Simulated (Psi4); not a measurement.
# TPSSh/def2-TZVPPD (core potential) run of AgBr (silver bromide)

Aim: the vertical ionisation energy of AgBr (silver bromide) at TPSSh/def2-TZVPPD (core potential), from 2 runs. 

The calculation is run with Psi4 1.11.

3 further runs of the same task are left out: 3 set aside as unsound or not needed.

### 1 The structure to begin with

AgBr has 2 atoms, charge 0, and is taken as a singlet. SMILES: `[Br][Ag]`. The shape is that of a PBE0-D4/def2-TZVP optimisation.

Bond lengths: Br1–Ag2 2.409 Å.

### 2 Energy and gradient at TPSSh/def2-TZVPPD (core potential)

input.json reads:

```json
{
 "schema_name": "qcschema_input",
 "schema_version": 1,
 "molecule": {
  "schema_name": "qcschema_molecule",
  "schema_version": 2,
  "symbols": ["Br", "Ag"],
  "geometry": [1.96531517, -0.74341826, 0.98095683, -1.90956825, 0.62965674, -0.97320895],
  "molecular_charge": 0,
  "molecular_multiplicity": 1,
  "fix_symmetry": "c1"
 },
 "driver": "gradient",
 "model": {
  "method": "tpssh",
  "basis": "def2-TZVPPD"
 },
 "keywords": {
  "reference": "rks",
  "puream": true,
  "e_convergence": 1e-09,
  "d_convergence": 1e-08,
  "scf_type": "pk",
  "dft_radial_points": 99,
  "dft_spherical_points": 590,
  "scf_properties": ["MULLIKEN_CHARGES", "QUADRUPOLE", "MAYER_INDICES"]
 }
}
```

The run is started by

```console
$ psi4 --qcschema input.json -n 1 --memory 1600MB
```

stdout:

```text
[...]
  Running in c1 symmetry.
[...]
  Nuclear repulsion =  146.096271574154741
[...]
  Multiplicity = 1
[...]
  Nalpha       = 27
  Nbeta        = 27
[...]
    Number of basis functions: 113
[...]
   @RKS iter   1: -2720.55672322439932   -1.28888e+00   1.46449e-02 DIIS/ADIIS
[...]
   @RKS iter  12: -2721.04441420540252   -2.72848e-12   5.20125e-09 DIIS
[...]
    Orbital Energies [Eh]
    ---------------------
    Doubly Occupied:
       1A   -482.513743     2A    -62.227437     3A    -56.013146
       4A    -56.010748     5A    -56.010748     6A     -8.573477
       7A     -6.392593     8A     -6.385096     9A     -6.385096
      10A     -3.708996    11A     -2.516395    12A     -2.514294
      13A     -2.514294    14A     -2.508526    15A     -2.508523
      16A     -2.317840    17A     -2.313174    18A     -2.313174
      19A     -0.696314    20A     -0.367081    21A     -0.348693
      22A     -0.348693    23A     -0.336105    24A     -0.336105
      25A     -0.268244    26A     -0.243309    27A     -0.243309
[...]
  @RKS Final Energy: -2721.04441420540252
   => Energetics <=
    Nuclear Repulsion Energy =            146.0962715741547413
    One-Electron Energy =               -4136.0388118895252774
    Two-Electron Energy =                1363.9507064666113365
    DFT Exchange-Correlation Energy =     -95.0525803566440146
    Empirical Dispersion Energy =           0.0000000000000000
    VV10 Nonlocal Energy =                  0.0000000000000000
    Total Energy =                      -2721.0444142054029726
[...]
 Multipole Moments:
 ------------------------------------------------------------------------------------
     Multipole            Electronic (a.u.)      Nuclear  (a.u.)        Total (a.u.)
 ------------------------------------------------------------------------------------
 L = 1.  Multiply by 2.5417464519 to convert [e a0] to [Debye]
 Dipole X            :         -0.0000001           -0.0000000           -0.0000001
 Dipole Y            :          0.0000000            0.0000000            0.0000000
 Dipole Z            :        -57.0200866           54.9240003           -2.0960863
 Magnitude           :                                                    2.0960863
 L = 2.  Multiply by 1.3450342976 to convert [e a0^2] to [Debye ang]
 Quadrupole XX       :        -28.2652481            0.0000000          -28.2652481
 Quadrupole XY       :          0.0000000           -0.0000000            0.0000000
[...]
  Mulliken Charges: (a.u.)
   Center  Symbol    Alpha    Beta     Spin     Total
       1    BR    17.62300 17.62300  0.00000 -0.24601
       2    AG     9.37700  9.37700  0.00000  0.24601
   Total alpha = 27.00000, Total beta = 27.00000, Total charge = -0.00000
  Mayer Bond Indices:
[...]
  -Total Gradient:
     Atom            X                  Y                   Z
    ------   -----------------  -----------------  -----------------
       1       -0.000000000038     0.000000000013    -0.000271722441
       2        0.000000000039    -0.000000000013     0.000269107532
[...]
```

The result, in JSON:

```text
{
 "driver": "gradient",
 "model": {
  "method": "tpssh",
  "basis": "def2-TZVPPD"
 },
 "success": true,
 "return_result": [-3.806102129148226e-11, 1.3119481550690917e-11, -0.0002717224412226299, 3.892130110341689e-11, -1.317937503170144e-11, 0.00026910753186717984],
 "properties": {
  "calcinfo_nbasis": 113,
  "calcinfo_nmo": 113,
  "calcinfo_nalpha": 27,
  "calcinfo_nbeta": 27,
  "calcinfo_natom": 2,
  "nuclear_repulsion_energy": 146.09627157415474,
  "return_energy": -2721.0444142054025,
  "return_gradient": [-3.806102129148226e-11, 1.3119481550690917e-11, -0.0002717224412226299, 3.892130110341689e-11, -1.317937503170144e-11, 0.00026910753186717984],
  "scf_one_electron_energy": -4136.038811889525,
  "scf_two_electron_energy": 1363.9507064666113,
  "scf_xc_energy": -95.05258035664401,
  "scf_dipole_moment": [-8.347290630377881e-08, 3.691339335616438e-08, -2.0960863268062297],
  "scf_total_energy": -2721.0444142054025,
  "scf_total_gradient": [-3.806102129148226e-11, 1.3119481550690917e-11, -0.0002717224412226299, 3.892130110341689e-11, -1.317937503170144e-11, 0.00026910753186717984],
  "scf_iterations": 12
 }
}
```

Wall time 23 s (1 thread of Intel Xeon 6975P-C (Granite Rapids), shared host); peak memory 0.69 GiB.

### 3 The doublet cation: a single-point energy at UTPSSh/def2-TZVPPD (core potential)

agbr.py reads:

```python
import psi4

psi4.set_memory(1600000000)
psi4.set_num_threads(1)
psi4.set_output_file('run.log', False)

m = psi4.geometry("""
1 2
Br     1.96531517    -0.74341826     0.98095683
Ag    -1.90956825     0.62965674    -0.97320895
units au
symmetry c1
""")

psi4.set_options({
    'reference': 'uks',
    'puream': True,
    'e_convergence': 1e-09,
    'd_convergence': 1e-08,
    'scf_type': 'pk',
    'dft_radial_points': 99,
    'dft_spherical_points': 590,
    'maxiter': 200,
})

result, w = psi4.energy('tpssh/def2-TZVPPD', return_wfn=True)
psi4.oeprop(w, 'QUADRUPOLE', 'DIPOLE', 'MAYER_INDICES')
print(f'tpssh/def2-TZVPPD energy: {result:.10f} Eh')
```

The run is started by

```console
$ python agbr.py
```

run.log:

```text
[...]
    !!!  WARNING: ECP capability is in beta. Please check occupations closely.  !!!
[...]
  Running in c1 symmetry.
[...]
  Nuclear repulsion =  146.096271574154741
[...]
  Multiplicity = 2
[...]
  Nalpha       = 27
  Nbeta        = 26
[...]
    Number of basis functions: 113
[...]
   @UKS iter   1: -2720.03051031514678   -7.62666e-01   1.53129e-02 ADIIS/DIIS
[...]
   @UKS iter  15: -2720.69307229349533   -4.54747e-12   2.96529e-09 DIIS
[...]
   @S^2 Observed:                7.535466709E-01
[...]
    Orbital Energies [Eh]
    ---------------------
    Alpha Occupied:
       1A   -482.833396     2A    -62.545038     3A    -56.334184
       4A    -56.328686     5A    -56.326810     6A     -8.891622
       7A     -6.717737     8A     -6.702963     9A     -6.697115
      10A     -3.949510    11A     -2.839912    12A     -2.837380
      13A     -2.832849    14A     -2.821985    15A     -2.821708
      16A     -2.560133    17A     -2.556687    18A     -2.549674
      19A     -1.010716    20A     -0.624641    21A     -0.608714
      22A     -0.589876    23A     -0.571868    24A     -0.571826
      25A     -0.555458    26A     -0.523476    27A     -0.520126
    Alpha Virtual:
[...]
  @UKS Final Energy: -2720.69307229349533
   => Energetics <=
    Nuclear Repulsion Energy =            146.0962715741547413
    One-Electron Energy =               -4120.5937632275472424
    Two-Electron Energy =                1348.6185792548023983
    DFT Exchange-Correlation Energy =     -94.8141598949052309
    Empirical Dispersion Energy =           0.0000000000000000
    VV10 Nonlocal Energy =                  0.0000000000000000
    Total Energy =                      -2720.6930722934948790
[...]
 Multipole Moments:
 ------------------------------------------------------------------------------------
     Multipole            Electronic (a.u.)      Nuclear  (a.u.)        Total (a.u.)
 ------------------------------------------------------------------------------------
 L = 1.  Multiply by 2.5417464519 to convert [e a0] to [Debye]
 Dipole X            :         -0.0000006           -0.0000000           -0.0000006
 Dipole Y            :         -0.0000001            0.0000000           -0.0000001
 Dipole Z            :        -55.8391381           54.9240003           -0.9151378
 Magnitude           :                                                    0.9151378
 L = 2.  Multiply by 1.3450342976 to convert [e a0^2] to [Debye ang]
 Quadrupole XX       :        -23.4505337            0.0000000          -23.4505337
 Quadrupole XY       :          0.4388967           -0.0000000            0.4388967
[...]
```

The script printed:

```text
tpssh/def2-TZVPPD energy: -2720.6930722935 Eh
```

Run time: 20 s. Hardware: 1 thread of Intel Xeon 6975P-C (Granite Rapids), shared host; peak memory 0.69 GiB.

### 4 Outcome

At TPSSh/def2-TZVPPD (core potential):

| quantity | value |
| --- | --- |
| singlet AgBr: total energy | -2721.04441 Eh |
| singlet AgBr: dipole moment | 5.33 D |
| singlet AgBr: HOMO energy | -6.62 eV |
| singlet AgBr: LUMO energy | -3.50 eV |
| singlet AgBr: HOMO–LUMO gap | 3.12 eV |
| singlet AgBr: largest force on an atom | 0.014 eV/Å |
| doublet cation: total energy | -2720.69307 Eh |
| doublet cation: HOMO energy (highest over α and β) | -13.84 eV |
| doublet cation: LUMO energy (lowest over α and β) | -12.53 eV |
| doublet cation: ⟨S²⟩ | 0.754 |
| vertical ionisation energy (to the doublet cation) | 9.561 eV |

The vertical ionisation energy comes to 9.56 eV (922 kJ/mol). The negative HOMO energy of the first species, 6.62 eV, lies 2.94 eV below that difference.
